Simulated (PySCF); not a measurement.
# MnBr₃: ligand-field states, part 2 of 2

PySCF 2.14.0. Atoms count from 0. The steps go on from the part before.

## 5. Ligand-field states: state-averaged CASSCF (avg hs)

The job: settings as JSON, then the geometry in Å.

```
{"job": {"kind": "lf", "basis": {"metal": "x2c-TZVPall", "ligand": "x2c-SVPall"}, "nevpt": true, "avg": "hs"}, "charge": 0, "metal": "Mn", "open_shell": "d4"}
Mn     0.000000     0.000000     0.000000
Br    -1.245423     1.946012     0.000000
Br     2.241714    -0.527020     0.000000
Br    -0.767711    -2.174603    -0.000000
```

With the program's defaults for keys left out, this is: state-averaged CASSCF of the metal d shell, SC-NEVPT2 on the averaged canonical orbitals, state-interaction spin-orbit coupling.

Output:

```text
basis functions 144, electrons 130, active (4e, 5o)
stage 1: DIIS on the effective Fock matrix, level shift 0.30
cycle   1  E = -8963.7455668632  dE = -8.964e+03  max|g| = 2.844e+00
cycle   2  E = -8967.8717789896  dE = -4.126e+00  max|g| = 1.325e+00
cycle   3  E = -8969.2580257973  dE = -1.386e+00  max|g| = 6.543e-01
cycle   4  E = -8969.1730018116  dE =  8.502e-02  max|g| = 3.632e-01
cycle   5  E = -8969.2622645288  dE = -8.926e-02  max|g| = 2.341e-01
cycle   6  E = -8968.8164207972  dE =  4.458e-01  max|g| = 6.799e-01
cycle   7  E = -8967.1681209461  dE =  1.648e+00  max|g| = 1.590e+00
cycle   8  E = -8966.1631726806  dE =  1.005e+00  max|g| = 1.771e+00
cycle   9  E = -8965.4541865068  dE =  7.090e-01  max|g| = 1.775e+00
cycle  10  E = -8964.9656011387  dE =  4.886e-01  max|g| = 1.777e+00
cycle  11  E = -8964.6307189532  dE =  3.349e-01  max|g| = 1.834e+00
cycle  12  E = -8964.4100916842  dE =  2.206e-01  max|g| = 1.903e+00
cycle  13  E = -8964.3105573067  dE =  9.953e-02  max|g| = 1.953e+00
cycle  14  E = -8964.3084045689  dE =  2.153e-03  max|g| = 2.004e+00
cycle  15  E = -8964.6625258377  dE = -3.541e-01  max|g| = 2.117e+00
stage 2: quasi-Newton rotations from the point of smallest gradient
cycle  17  E = -8969.3077564267  dE = -4.549e-02  max|g| = 2.966e-01
cycle  18  E = -8969.3620682120  dE = -5.431e-02  max|g| = 1.100e-01
cycle  19  E = -8969.3691267335  dE = -7.059e-03  max|g| = 2.816e-02
cycle  20  E = -8969.3701546225  dE = -1.028e-03  max|g| = 7.696e-03
cycle  21  E = -8969.3703561357  dE = -2.015e-04  max|g| = 5.974e-03
cycle  22  E = -8969.3703965368  dE = -4.040e-05  max|g| = 1.470e-03
cycle  23  E = -8969.3704001181  dE = -3.581e-06  max|g| = 6.169e-04
cycle  24  E = -8969.3704008888  dE = -7.707e-07  max|g| = 3.728e-04
cycle  25  E = -8969.3704010028  dE = -1.141e-07  max|g| = 6.820e-05
cycle  26  E = -8969.3704010136  dE = -1.080e-08  max|g| = 2.649e-05
cycle  27  E = -8969.3704010152  dE = -1.561e-09  max|g| = 1.200e-05
cycle  28  E = -8969.3704010156  dE = -3.765e-10  max|g| = 3.750e-06
converged average energy = -8969.3704010156

 mult deg   label        CASSCF/cm-1   NEVPT2/cm-1
   5   1   5A'                 0.0           0.0
   5   1   5A'              5157.9        7221.8
   5   1   5A''            11523.4       14713.3
   5   1   5A''            13058.0       16667.1
   5   1   5A'             14365.6       19177.1
   3   1   3A'             22659.5       21295.6
   3   1   3A''            22853.3       21390.9
   3   1   3A''            22896.4       21418.3
   3   1   3A'             23325.5       21828.5
   3   1   3A'             25233.3       23729.6
   3   1   3A''            25937.7       23825.7
   3   1   3A''            26098.1       24280.7
   3   1   3A'             28015.4       24895.3
   3   1   3A'             26971.8       25419.8
   3   1   3A''            27953.7       26397.6
   3   1   3A''            28295.8       27549.4
   3   1   3A''            29640.7       27656.4
   3   1   3A'             27300.9       27931.4
   3   1   3A''            29219.8       28113.4
   3   1   3A'             29157.1       28704.9
   3   1   3A'             29958.9       28719.3
   1   1   1A'             32166.1       30191.4
   1   1   1A''            32243.6       30321.6
   1   1   1A''            32501.7       30379.3
   1   1   1A'             32603.3       30516.5
   3   1   3A'             32632.8       31203.9
   3   1   3A''            31593.0       31574.6
   3   1   3A''            31295.8       31968.4
   3   1   3A'             33149.3       33166.9
   1   1   1A'             36574.9       33256.7
   3   1   3A'             34800.8       33819.5
   3   1   3A''            33509.6       33878.2
   1   1   1A'             37763.4       34234.6
   3   1   3A''            33909.8       34261.4
   1   1   1A'             36815.7       34397.4
   1   1   1A'             36214.4       34639.4
   1   1   1A''            37960.7       34741.5
   3   1   3A''            34541.3       34891.8
   1   1   1A'             38211.5       34987.7
   1   1   1A''            38198.0       35119.0
   1   1   1A''            36493.0       35330.5
   1   1   1A''            36765.8       35360.9
   3   1   3A'             35032.9       35404.2
   3   1   3A''            35276.3       35841.1
   1   1   1A'             40604.1       37125.4
   1   1   1A'             40077.6       37880.2
   3   1   3A'             36720.7       38389.9
   3   1   3A''            38253.6       39034.8
   1   1   1A''            41564.2       39111.8
   3   1   3A'             38075.2       39178.0
   3   1   3A''            38366.4       39181.1
   1   1   1A''            41072.4       40052.3
   1   1   1A'             41259.7       40738.7
   3   1   3A''            43422.7       41332.2
   1   1   1A''            42613.5       41582.0
   1   1   1A''            41999.7       41958.2
   3   1   3A''            44184.6       42588.7
   3   1   3A'             43823.1       42849.6
   1   1   1A'             43717.6       43601.6
   1   1   1A'             43651.8       43892.2

spin-orbit levels / cm-1
      0.00  x1  5A' 1.00
      0.03  x1  5A' 1.00
      8.15  x1  5A' 1.00
      9.11  x1  5A' 1.00
     11.52  x1  5A' 1.00
   7226.17  x1  5A' 1.00
   7226.22  x1  5A' 1.00
   7229.50  x1  5A' 1.00
   7230.20  x1  5A' 1.00
   7231.08  x1  5A' 1.00
  14693.52  x1  5A'' 0.99
  14698.30  x1  5A'' 0.99
  14703.08  x1  5A'' 0.99
  14721.84  x1  5A'' 1.00
  14722.10  x1  5A'' 1.00
  16643.61  x1  5A'' 0.98
  16643.71  x1  5A'' 0.98
  16673.84  x1  5A'' 0.99
  16677.83  x1  5A'' 0.99
  16686.65  x1  5A'' 0.99
  19185.01  x1  5A' 0.99
  19187.55  x1  5A' 0.99
  19201.60  x1  5A' 0.99
  19216.60  x1  5A' 0.98
  19218.57  x1  5A' 0.98
  21274.82  x1  3A' 0.67 3A'' 0.19 3A'' 0.15
  21281.52  x1  3A' 0.90 3A'' 0.07
  21285.87  x1  3A' 0.92 3A'' 0.05
  21370.71  x1  3A'' 0.73 3A'' 0.26
  21387.75  x1  3A'' 0.48 3A' 0.33 3A'' 0.18
```

Run time: 14 s. Hardware: 1 thread of Arm Neoverse V2, shared host; peak memory 0.47 GiB.

From this job:

```tsv
quantity	value
spin-orbit constant ζ	284 cm⁻¹
```

Powder susceptibility:

```tsv
T (K)	χT (cm³ K/mol)	μ(eff)
2	2.242	4.23
20	2.913	4.83
100	2.956	4.86
300	2.973	4.88
```

## 6. Ligand field across the series

From the NEVPT2 states (cm⁻¹; the spread is that of the fitted one-electron ligand-field levels):

```tsv
step	setting	ground state	next state	orbital spread	Racah B	ζ	μ(eff), 300 K
3	as given	5A'	5A' at 7917	16664	875	255	4.89
4	basis x2c-TZVPall	5A'	5A' at 7808	16492	872	257	4.89
5	avg hs	5A'	5A' at 7222	15425	892	284	4.88
```

## 7. Outcome

This closing draws on all 2 parts.

| quantity | value |
| --- | --- |
| point group | Cs |
| rotational constants (main isotopes) | 1.09, 0.65, 0.41 GHz |
| spin-orbit constant ζ (step 3, state-averaged CASSCF) | 255 cm⁻¹ |
| ground multiplicity, μ(eff) at 300 K (step 3, 3 donors at 2.30 to 2.31 Å) | 5, 4.89 μB |
| ground multiplicity, μ(eff) at 300 K (step 4, 3 donors at 2.30 to 2.31 Å) | 5, 4.89 μB |
| ground multiplicity, μ(eff) at 300 K (step 5, 3 donors at 2.30 to 2.31 Å) | 5, 4.88 μB |

What this shows: Over 45 steps the energy fell by 0.149 eV; of the close pairs, Mn0–Br2 changed most, 2.338 to 2.303 Å. In step 3, χT goes from 2.36 at 2 K to 2.99 cm³ K/mol at 300 K, as higher levels fill or mix in. The spread of the ligand-field levels runs from 15425 cm⁻¹ (avg hs) to 16664 cm⁻¹ (as given); μ(eff) at 300 K: 4.88 to 4.89 μB.
